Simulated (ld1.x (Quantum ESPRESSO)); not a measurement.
# Pseudopotential generation for Ag: TM, PBEsol

Do these settings give a usable potential? It is generated, then checked for transferability, scattering, ghosts and hardness.

Program: ld1.x (Quantum ESPRESSO) 7.5. Reference atom: PBEsol, scalar-relativistic, spherical and spin-unpolarised. All values are calculated.

## (1) The design

Typed settings, in words:

```
element                        : silver (Ag, Z = 47)
type                           : norm-conserving Troullier–Martins (Kleinman–Bylander form)
frozen core                    : [Ar] 3d10
valence charge                 : 19
reference configuration        : 4s2 4p6 4d10 5s1 5p0
partial waves                  : 4p (bound): rc 1.05 bohr; 4d (bound): rc 1.45 bohr; 4s (bound): rc 1.25 bohr
occupied shells without a wave : 5s
local potential                : the s channel
core correction                : not asked for
```

The outer shells as boxes (Hund's rule for the drawing; the calculation is spin-unpolarised):

```
[Ar] core
3d [↑↓][↑↓][↑↓][↑↓][↑↓]
4s [↑↓]
4p [↑↓][↑↓][↑↓]
4d [↑↓][↑↓][↑↓][↑↓][↑↓]
5s [↑ ]
5p [  ][  ][  ]
```

An earlier all-electron run gives the scale for the radii.

All-electron outer shells of the reference configuration (PBEsol, scalar-relativistic, ld1.x):

```
shell  level (eV)  outermost node (bohr)  outermost maximum (bohr)
   3p     -557.22                   0.15                      0.32
   3d     -358.49                      –                      0.27
   4s      -94.97                   0.44                      0.82
   4p      -58.51                   0.44                      0.87
   4d       -7.45                   0.43                      1.04
   5s       -4.42                   1.11                      2.49
   5p       -0.67                   1.25                      3.76
```

## (2) The generation run

The input, Ag.in:

```
 &input
   title='Ag', zed=47., rel=1, dft='PBESOL', iswitch=3,
   config='[Kr] 4d10 5s1 5p0',
   nld=3, rlderiv=1.60, eminld=-9.0, emaxld=5.0, deld=0.04
 /
 &inputp
   pseudotype=2, tm=.true., lloc=0,
   nlcc=.false.,
   file_pseudopw='Ag.UPF', file_wfcaegen='ae.wfc', file_wfcncgen='nc.wfc', file_beta='beta', file_chi='chi'
 /
3
4P  2  1   6.00   0.00  1.05  1.05  0.0
4D  3  2  10.00   0.00  1.45  1.45  0.0
4S  1  0   2.00   0.00  1.25  1.25  0.0
 &test
   configts(1)='4s2 4p6 4d10 5s1 5p0'
 /
```

On the command line:

```console
$ ld1.x < Ag.in > Ag.out
```

Output in Ag.out (without the banner and most projector matrices):

```text
     Program LD1 v.7.5
     --------------------------- All-electron run ----------------------------

     Ag
     scalar relativistic calculation

     atomic number is 47.00
     dft =PBESOL   lsd =0 sic =0 latt =0  beta=0.20 tr2=1.0E-14
     Exchange-correlation= PBESOL
                           (   1   4  10   8   0   0   0)
     mesh =1237 r(mesh) =  99.46963 a.u. xmin = -7.00 dx = 0.01250
     1 Ry =  13.60569312 eV, c = 137.03599908

     n l     nl                  e(Ry)          e(Ha)          e(eV)
     1 0     1S 1( 2.00)     -1860.7139      -930.3570    -25316.3028
     2 0     2S 1( 2.00)      -273.9810      -136.9905     -3727.7009
     2 1     2P 1( 6.00)      -245.7977      -122.8988     -3344.2476
     3 0     3S 1( 2.00)       -50.2097       -25.1048      -683.1372
     3 1     3P 1( 6.00)       -40.9546       -20.4773      -557.2152
     4 0     4S 1( 2.00)        -6.9800        -3.4900       -94.9679
     4 1     4P 1( 6.00)        -4.3006        -2.1503       -58.5130
     3 2     3D 1(10.00)       -26.3487       -13.1744      -358.4925
     4 2     4D 1(10.00)        -0.5478        -0.2739        -7.4526
     5 0     5S 1( 1.00)        -0.3249        -0.1624        -4.4204
     5 1     5P 1( 0.00)        -0.0491        -0.0246        -0.6684

     final scf error:  4.2E-15 reached in  26 iterations

     Etot =  -10627.010055 Ry,   -5313.505027 Ha, -144587.837622 eV

     Ekin =   11039.570900 Ry,    5519.785450 Ha,  150201.013873 eV
     Encl =  -25693.276698 Ry,  -12846.638349 Ha, -349574.838074 eV
     Eh   =    4319.743760 Ry,    2159.871880 Ha,   58773.107973 eV
     Exc  =    -293.048017 Ry,    -146.524009 Ha,   -3987.121395 eV

     normalization and overlap integrals

     s(1S/1S) =  1.000000  <r> =   0.0311  <r2> =    0.0013  r(max) =   0.0202
     s(2S/2S) =  1.000000  <r> =   0.1350  <r2> =    0.0215  r(max) =   0.1136
     s(2P/2P) =  1.000000  <r> =   0.1177  <r2> =    0.0169  r(max) =   0.0907
     s(3S/3S) =  1.000000  <r> =   0.3688  <r2> =    0.1556  r(max) =   0.3328
     s(3P/3P) =  1.000000  <r> =   0.3678  <r2> =    0.1571  r(max) =   0.3246
     s(4S/4S) =  1.000000  <r> =   0.9118  <r2> =    0.9430  r(max) =   0.8186
     s(4P/4P) =  1.000000  <r> =   1.0010  <r2> =    1.1503  r(max) =   0.8714
     s(3D/3D) =  1.000000  <r> =   0.3459  <r2> =    0.1426  r(max) =   0.2725
     s(4D/4D) =  1.000000  <r> =   1.4189  <r2> =    2.5100  r(max) =   1.0381
     s(5S/5S) =  1.000000  <r> =   3.1342  <r2> =   11.4663  r(max) =   2.4902
     s(5P/5P) =  1.000000  <r> =   5.3545  <r2> =   35.4286  r(max) =   3.7616

     ------------------------ End of All-electron run ------------------------

     --------------------- Generating NC pseudopotential ---------------------

      Generating local pot.: lloc=0, matching radius rcloc =   1.2500

      Wfc   4P  rcut= 1.051  Using Troullier-Martins method

      Wfc   4D  rcut= 1.455  Using Troullier-Martins method

     ------------------- End of pseudopotential generation -------------------

     [... the all-electron block is printed once more ...]


     Computing logarithmic derivative in   1.59779
     Message from routine run_pseudo:
     Warning: convergence not achieved
     Computing logarithmic derivative in   1.59779
     Computing the partial wave expansion
       no projector for channel:   0
     R is outside the sphere for l=    1 j= 0.00
     R is outside the sphere for l=    2 j= 0.00

     ---------------------- Testing the pseudopotential ----------------------

     Ag
     scalar relativistic calculation

     atomic number is 47.00   valence charge is 19.00
     dft =PBESOL   lsd =0 sic =0 latt =0  beta=0.20 tr2=1.0E-14
     mesh =1237 r(mesh) =  99.46963 xmin = -7.00 dx = 0.01250

     n l     nl             e AE (Ry)        e PS (Ry)    De AE-PS (Ry)
     1 0     4S   1( 2.00)       -6.98002       -6.98003        0.00002
     2 1     4P   1( 6.00)       -4.30063       -4.30073        0.00010
     3 2     4D   1(10.00)       -0.54776       -0.54776        0.00001
     2 0     5S   1( 1.00)       -0.32490       -0.36120        0.03630  !
     3 1     5P   1( 0.00)       -0.04913       -0.05248        0.00336

     eps = 6.7E-12  iter =201

     Etot =  -10627.010055 Ry,   -5313.505027 Ha, -144587.837622 eV
     Etotps =  -293.799070 Ry,    -146.899535 Ha,   -3997.339989 eV

     Ekin =     106.871011 Ry,      53.435505 Ha,    1454.054176 eV
     Encl =    -619.144304 Ry,    -309.572152 Ha,   -8423.887395 eV
     Ehrt =     256.740124 Ry,     128.370062 Ha,    3493.127341 eV
     Ecxc =     -27.592149 Ry,     -13.796074 Ha,    -375.410308 eV
     Epseu=     -10.673753 Ry,      -5.336876 Ha,    -145.223804 eV

     ---------------------- End of pseudopotential test ----------------------
```

Wall time 3.3 s (1 thread of Intel Xeon 6975P-C, shared host). This counts the later configuration tests of the new file too.

Partial waves on a coarse radial grid (AE all-electron, PS pseudo):

| r (bohr) | 4s AE | 4s PS |
| --- | --- | --- |
| 0.072 | 0.3897 | 0.0942 |
| 0.145 | 0.1128 | 0.1918 |
| 0.217 | -0.5028 | 0.2923 |
| 0.290 | -0.6773 | 0.4004 |
| 0.362 | -0.4439 | 0.5145 |
| 0.435 | -0.0213 | 0.6377 |
| 0.507 | 0.4092 | 0.7642 |
| 0.580 | 0.7687 | 0.8916 |
| 0.652 | 1.0174 | 1.0067 |
| 0.725 | 1.1642 | 1.0998 |
| 0.798 | 1.2222 | 1.1567 |
| 0.870 | 1.2136 | 1.1692 |
| 0.942 | 1.1603 | 1.1382 |
| 1.015 | 1.0778 | 1.0702 |
| 1.088 | 0.9800 | 0.9785 |
| 1.160 | 0.8781 | 0.8780 |
| 1.232 | 0.7770 | 0.7770 |
| 1.305 | 0.6794 | 0.6794 |
| 1.378 | 0.5893 | 0.5893 |
| 1.450 | 0.5088 | 0.5088 |
| 1.522 | 0.4369 | 0.4369 |
| 1.595 | 0.3727 | 0.3727 |
| 1.668 | 0.3167 | 0.3167 |
| 1.740 | 0.2689 | 0.2689 |
| 1.812 | 0.2277 | 0.2277 |
| 1.885 | 0.1919 | 0.1919 |

## (3) Configuration tests

The input, Ag.test.in:

```
 &input
   title='Ag', zed=47., rel=1, dft='PBESOL', iswitch=2,
   config='[Kr] 4d10 5s1 5p0'
 /
 &test
   file_pseudo='Ag.UPF', nconf=8,
   configts(1)='4s2 4p6 4d10 5s1 5p0',
   configts(2)='4s2 4p6 4d10 5s0 5p0',
   configts(3)='4s2 4p6 4d9 5s0 5p0',
   configts(4)='4s2 4p6 4d8 5s0 5p0',
   configts(5)='4s2 4p6 4d7 5s0 5p0',
   configts(6)='4s2 4p6 4d9 5s2 5p0',
   configts(7)='4s2 4p6 4d9 5s1 5p0',
   configts(8)='4s2 4p6 4d9 5s1 5p1'
 /
```

On the command line:

```console
$ ld1.x < Ag.test.in > Ag.test.out
```

Ag.test.out, the pseudopotential blocks, each with the warnings that came before it:

```text
     Warning: convergence not achieved
     ---------------------- Testing the pseudopotential ----------------------

     Ag
     scalar relativistic calculation

     atomic number is 47.00   valence charge is 19.00
     dft =PBESOL   lsd =0 sic =0 latt =0  beta=0.20 tr2=1.0E-14
     mesh =1237 r(mesh) =  99.46963 xmin = -7.00 dx = 0.01250

     n l     nl             e AE (Ry)        e PS (Ry)    De AE-PS (Ry)
     1 0     4S   1( 2.00)       -6.98002       -6.98003        0.00002
     2 1     4P   1( 6.00)       -4.30063       -4.30073        0.00010
     3 2     4D   1(10.00)       -0.54776       -0.54776        0.00001
     2 0     5S   1( 1.00)       -0.32490       -0.36120        0.03630  !
     3 1     5P   1( 0.00)       -0.04913       -0.05248        0.00336

     eps = 9.5E-12  iter =201

     Etot =  -10627.010055 Ry,   -5313.505027 Ha, -144587.837622 eV
     Etotps =  -293.799070 Ry,    -146.899535 Ha,   -3997.339989 eV

     Ekin =     106.871011 Ry,      53.435505 Ha,    1454.054176 eV
     Encl =    -619.144304 Ry,    -309.572152 Ha,   -8423.887395 eV
     Ehrt =     256.740124 Ry,     128.370062 Ha,    3493.127341 eV
     Ecxc =     -27.592149 Ry,     -13.796074 Ha,    -375.410308 eV
     Epseu=     -10.673753 Ry,      -5.336876 Ha,    -145.223804 eV

     ---------------------- End of pseudopotential test ----------------------

     Warning: convergence not achieved
     ---------------------- Testing the pseudopotential ----------------------

     Ag
     [...]
     n l     nl             e AE (Ry)        e PS (Ry)    De AE-PS (Ry)
     1 0     4S   1( 2.00)       -7.58383       -7.61078        0.02695  !
     2 1     4P   1( 6.00)       -4.90698       -4.93336        0.02638  !
     3 2     4D   1(10.00)       -1.14970       -1.17282        0.02313  !
     2 0     5S   1( 0.00)       -0.82558       -0.88756        0.06198  !
     3 1     5P   1( 0.00)       -0.45342       -0.47267        0.01925  !

     eps = 8.2E-13  iter =201

     Etot =  -10626.440783 Ry,   -5313.220392 Ha, -144580.092288 eV
     Etotps =  -293.180775 Ry,    -146.590387 Ha,   -3988.927651 eV
     dEtot_ae =       0.569272 Ry
     dEtot_ps =       0.618295 Ry,   Delta E=      -0.049024 Ry

     [...]
     ---------------------- End of pseudopotential test ----------------------

     Warning: convergence not achieved
     ---------------------- Testing the pseudopotential ----------------------

     Ag
     [...]
     n l     nl             e AE (Ry)        e PS (Ry)    De AE-PS (Ry)
     1 0     4S   1( 2.00)       -8.63571       -8.66435        0.02864  !
     2 1     4P   1( 6.00)       -5.94656       -5.97514        0.02858  !
     3 2     4D   1( 9.00)       -2.12305       -2.14932        0.02626  !
     2 0     5S   1( 0.00)       -1.52198       -1.61041        0.08843  !
     3 1     5P   1( 0.00)       -1.04282       -1.07453        0.03171  !

     eps = 4.3E-13  iter =201

     Etot =  -10624.815478 Ry,   -5312.407739 Ha, -144557.978885 eV
     Etotps =  -291.530456 Ry,    -145.765228 Ha,   -3966.473917 eV
     dEtot_ae =       2.194577 Ry
     dEtot_ps =       2.268614 Ry,   Delta E=      -0.074038 Ry

     [...]
     ---------------------- End of pseudopotential test ----------------------

     Warning: convergence not achieved
     ---------------------- Testing the pseudopotential ----------------------

     Ag
     [...]
     n l     nl             e AE (Ry)        e PS (Ry)    De AE-PS (Ry)
     1 0     4S   1( 2.00)       -9.81848       -9.84610        0.02762  !
     2 1     4P   1( 6.00)       -7.11152       -7.13956        0.02804  !
     3 2     4D   1( 8.00)       -3.21369       -3.24093        0.02724  !
     2 0     5S   1( 0.00)       -2.30154       -2.42157        0.12003  !
     3 1     5P   1( 0.00)       -1.72883       -1.77562        0.04679  !

     eps = 4.9E-12  iter =201

     Etot =  -10622.156167 Ry,   -5311.078084 Ha, -144521.797113 eV
     Etotps =  -288.843909 Ry,    -144.421955 Ha,   -3929.921593 eV
     dEtot_ae =       4.853888 Ry
     dEtot_ps =       4.955161 Ry,   Delta E=      -0.101273 Ry

     [...]
     ---------------------- End of pseudopotential test ----------------------

     Warning: convergence not achieved
     ---------------------- Testing the pseudopotential ----------------------

     Ag
     [...]
     n l     nl             e AE (Ry)        e PS (Ry)    De AE-PS (Ry)
     1 0     4S   1( 2.00)      -11.10688      -11.13116        0.02427  !
     2 1     4P   1( 6.00)       -8.37743       -8.40241        0.02498  !
     3 2     4D   1( 7.00)       -4.40111       -4.42726        0.02615  !
     2 0     5S   1( 0.00)       -3.15075       -3.30884        0.15808  !
     3 1     5P   1( 0.00)       -2.49306       -2.55847        0.06541  !

     eps = 2.1E-12  iter =201

     Etot =  -10618.356719 Ry,   -5309.178360 Ha, -144470.102990 eV
     Etotps =  -285.017076 Ry,    -142.508538 Ha,   -3877.854869 eV
     dEtot_ae =       8.653336 Ry
     dEtot_ps =       8.781994 Ry,   Delta E=      -0.128659 Ry

     [...]
     ---------------------- End of pseudopotential test ----------------------

     Warning: convergence not achieved
     ---------------------- Testing the pseudopotential ----------------------

     Ag
     [...]
     n l     nl             e AE (Ry)        e PS (Ry)    De AE-PS (Ry)
     1 0     4S   1( 2.00)       -7.28360       -7.25436       -0.02924  !
     2 1     4P   1( 6.00)       -4.59249       -4.56509       -0.02741  !
     3 2     4D   1( 9.00)       -0.78707       -0.76460       -0.02247  !
     2 0     5S   1( 2.00)       -0.41107       -0.44575        0.03468  !
     3 1     5P   1( 0.00)       -0.08764       -0.08740       -0.00025

     eps = 2.4E-12  iter =201

     Etot =  -10626.712334 Ry,   -5313.356167 Ha, -144583.786919 eV
     Etotps =  -293.547610 Ry,    -146.773805 Ha,   -3993.918694 eV
     dEtot_ae =       0.297721 Ry
     dEtot_ps =       0.251461 Ry,   Delta E=       0.046261 Ry

     [...]
     ---------------------- End of pseudopotential test ----------------------

     Warning: convergence not achieved
     ---------------------- Testing the pseudopotential ----------------------

     Ag
     [...]
     n l     nl             e AE (Ry)        e PS (Ry)    De AE-PS (Ry)
     1 0     4S   1( 2.00)       -7.91671       -7.91359       -0.00312
     2 1     4P   1( 6.00)       -5.22682       -5.22486       -0.00196
     3 2     4D   1( 9.00)       -1.41528       -1.41537        0.00009
     2 0     5S   1( 1.00)       -0.93976       -0.99896        0.05920  !
     3 1     5P   1( 0.00)       -0.53214       -0.54501        0.01287  !

     eps = 7.2E-12  iter =201

     Etot =  -10626.042498 Ry,   -5313.021249 Ha, -144574.673338 eV
     Etotps =  -292.831001 Ry,    -146.415501 Ha,   -3984.168739 eV
     dEtot_ae =       0.967557 Ry
     dEtot_ps =       0.968069 Ry,   Delta E=      -0.000512 Ry

     [...]
     ---------------------- End of pseudopotential test ----------------------

     Warning: convergence not achieved
     ---------------------- Testing the pseudopotential ----------------------

     Ag
     [...]
     n l     nl             e AE (Ry)        e PS (Ry)    De AE-PS (Ry)
     1 0     4S   1( 2.00)       -7.42080       -7.40880       -0.01200  !
     2 1     4P   1( 6.00)       -4.73019       -4.71942       -0.01077  !
     3 2     4D   1( 9.00)       -0.92004       -0.91158       -0.00846  !
     2 0     5S   1( 1.00)       -0.49902       -0.54503        0.04601  !
     3 1     5P   1( 1.00)       -0.15307       -0.15860        0.00553  !

     eps = 4.3E-12  iter =201

     Etot =  -10626.377435 Ry,   -5313.188717 Ha, -144579.230389 eV
     Etotps =  -293.174925 Ry,    -146.587462 Ha,   -3988.848055 eV
     dEtot_ae =       0.632620 Ry
     dEtot_ps =       0.624146 Ry,   Delta E=       0.008474 Ry

     [...]
     ---------------------- End of pseudopotential test ----------------------
```

Energies count from the reference configuration 4s2 4p6 4d10 5s1 5p0; the error is all-electron less pseudo. A star marks tests that logged a warning.

```csv
valence configuration,charge,ΔE all-electron (eV),error AE − PS (meV)
4s2 4p6 4d10 5s0 5p0 *,+1,7.745,-667
4s2 4p6 4d9 5s0 5p0 *,+2,29.859,-1007
4s2 4p6 4d8 5s0 5p0 *,+3,66.041,-1378
4s2 4p6 4d7 5s0 5p0 *,+4,117.735,-1750
4s2 4p6 4d9 5s2 5p0 *,0,4.051,+629
4s2 4p6 4d9 5s1 5p0 *,+1,13.164,-7.0
4s2 4p6 4d9 5s1 5p1 *,0,8.607,+115
```

## (4) Logarithmic derivatives

Taken from the files of the generation run. The phase is arctan(r·u′/u) with u = r·R, unwrapped, with energies in Ry. A pole is an energy at which the radial function vanishes at the test radius. The pseudo phase is shifted by a multiple of π to meet the all-electron one at the reference energy. Levels narrower than the energy grid can be missing from the poles. The last column is the largest difference on the grid between −1 and +1 Ry.

```tsv
channel	radius (bohr)	reference (Ry)	poles AE	poles PS	window around the reference with phases within 0.05 rad (Ry)	largest difference near zero (rad)
s	1.60	-6.98	-6.28	-6.28	below -0.5	0.140
p	1.60	-4.30	-3.19	-3.21	below 2.0	0.023
d	1.60	-0.55	1.69	1.63	the whole range	0.004
```

Phases (rad) along the scan:

| E (Ry) | s AE | s PS | p AE | p PS |
| --- | --- | --- | --- | --- |
| -9.00 | 1.194 | 1.191 | 1.301 | 1.299 |
| -8.52 | 1.105 | 1.101 | 1.284 | 1.282 |
| -8.04 | 0.888 | 0.881 | 1.262 | 1.260 |
| -7.56 | -0.006 | -0.018 | 1.235 | 1.232 |
| -7.08 | -1.199 | -1.199 | 1.196 | 1.193 |
| -6.60 | -1.490 | -1.490 | 1.138 | 1.134 |
| -6.12 | -1.598 | -1.599 | 1.039 | 1.034 |
| -5.64 | -1.656 | -1.659 | 0.834 | 0.827 |
| -5.16 | -1.695 | -1.698 | 0.269 | 0.258 |
| -4.68 | -1.724 | -1.729 | -0.787 | -0.790 |
| -4.20 | -1.749 | -1.755 | -1.283 | -1.283 |
| -3.72 | -1.772 | -1.779 | -1.469 | -1.470 |
| -3.24 | -1.793 | -1.803 | -1.564 | -1.566 |
| -2.76 | -1.815 | -1.827 | -1.623 | -1.626 |
| -2.28 | -1.837 | -1.854 | -1.665 | -1.669 |
| -1.80 | -1.862 | -1.884 | -1.699 | -1.704 |
| -1.32 | -1.890 | -1.918 | -1.728 | -1.735 |
| -0.84 | -1.921 | -1.960 | -1.754 | -1.764 |
| -0.36 | -1.959 | -2.012 | -1.780 | -1.792 |
| 0.12 | -2.004 | -2.080 | -1.806 | -1.821 |
| 0.60 | -2.060 | -2.173 | -1.834 | -1.854 |
| 1.08 | -2.133 | -2.307 | -1.864 | -1.891 |
| 1.56 | -2.230 | -2.508 | -1.898 | -1.935 |
| 2.04 | -2.363 | -2.812 | -1.939 | -1.989 |
| 2.52 | -2.552 | -3.224 | -1.988 | -2.058 |
| 3.00 | -2.816 | -3.642 | -2.049 | -2.153 |
| 3.48 | -3.152 | -3.957 | -2.128 | -2.288 |
| 3.96 | -3.504 | -4.166 | -2.236 | -2.488 |
| 4.44 | -3.799 | -4.304 | -2.387 | -2.788 |
| 4.92 | -4.015 | -4.399 | -2.604 | -3.192 |

## (5) Plane-wave convergence, by spherical Bessel functions

This step uses the generator's waves and projectors in a separate script. Basis: spherical Bessel functions vanishing at 20 bohr, q² up to the cutoff; potential fixed at the reference.

All-electron valence levels (Ry): 4p -4.3006, 5p -0.0491, 4d -0.5478, 4s -6.9800, 5s -0.3249. The lowest levels of each channel (Ry) by cutoff; the last column sums, over occupied levels, occupation times the distance from the level at 400 Ry. A positive value at high cutoff is not a bound level.

| cutoff (Ry) | p #1 | p #2 | d #1 | s #1 | s #2 | f #1 | Σ f·Δε (mRy) |
| --- | --- | --- | --- | --- | --- | --- | --- |
| 8 | -2.3977 | -0.0080 | 0.0595 | -6.3987 | -0.2812 | 0.1113 | 18733.0 |
| 15 | -3.7827 | -0.0335 | 0.0295 | -6.5476 | -0.3350 | 0.1113 | 9771.4 |
| 25 | -4.1695 | -0.0473 | -0.2552 | -6.6839 | -0.3386 | 0.1113 | 4327.3 |
| 35 | -4.1846 | -0.0491 | -0.4404 | -6.8777 | -0.3489 | 0.1113 | 1987.7 |
| 50 | -4.2248 | -0.0495 | -0.5321 | -6.9579 | -0.3590 | 0.1113 | 658.5 |
| 70 | -4.2818 | -0.0512 | -0.5470 | -6.9618 | -0.3602 | 0.1113 | 157.9 |
| 100 | -4.2973 | -0.0522 | -0.5476 | -6.9771 | -0.3607 | 0.1113 | 27.7 |
| 120 | -4.2977 | -0.0522 | -0.5477 | -6.9792 | -0.3611 | 0.1113 | 20.3 |
| 160 | -4.3001 | -0.0523 | -0.5477 | -6.9796 | -0.3612 | 0.1113 | 4.5 |
| 180 | -4.3005 | -0.0524 | -0.5477 | -6.9799 | -0.3612 | 0.1113 | 1.6 |
| 200 | -4.3006 | -0.0524 | -0.5477 | -6.9800 | -0.3612 | 0.1113 | 0.6 |
| 260 | -4.3007 | -0.0524 | -0.5477 | -6.9800 | -0.3612 | 0.1113 | 0.3 |
| 400 | -4.3007 | -0.0524 | -0.5477 | -6.9800 | -0.3612 | 0.1113 | 0.0 |

The sum stays within 10 mRy from 160 Ry and within 1 mRy from 200 Ry. The sum leaves out empty levels, which can need more. Ghost test: no level below the all-electron spectrum of its channel (p, d, s, f tested).

## (6) Outcome

| quantity | value |
| --- | --- |
| cutoffs for 10 and 1 mRy, occupied levels | 160 Ry and 200 Ry |
| bound ghosts | none found |
| largest miss of a reference level | 494 meV (5s) |
| largest test error (AE − PS) | -1750 meV, for 4s2 4p6 4d7 5s0 5p0 (one of 8 tests with a warning) |
| largest phase difference near zero energy, channels read | 0.140 rad |

What this shows: Already in the reference configuration the 5s level is off by 494 meV; it has no partial wave or projector of its own. By total energies transferability is poor: the largest error is 1750 meV on 117.7 eV, for 4s2 4p6 4d7 5s0 5p0. That test lies far up in energy; among those under 40 eV, nearer to bonding, the largest error is 1007 meV. The potential is very hard: the looser tolerance needs 160 Ry. The slowest occupied level is 4p: taken alone it needs 160 Ry to come within 1 mRy, against 120 Ry for 4s. No bound ghost shows below the valence levels. Of the channels read, s scatters worst near zero energy, by up to 0.14 rad.
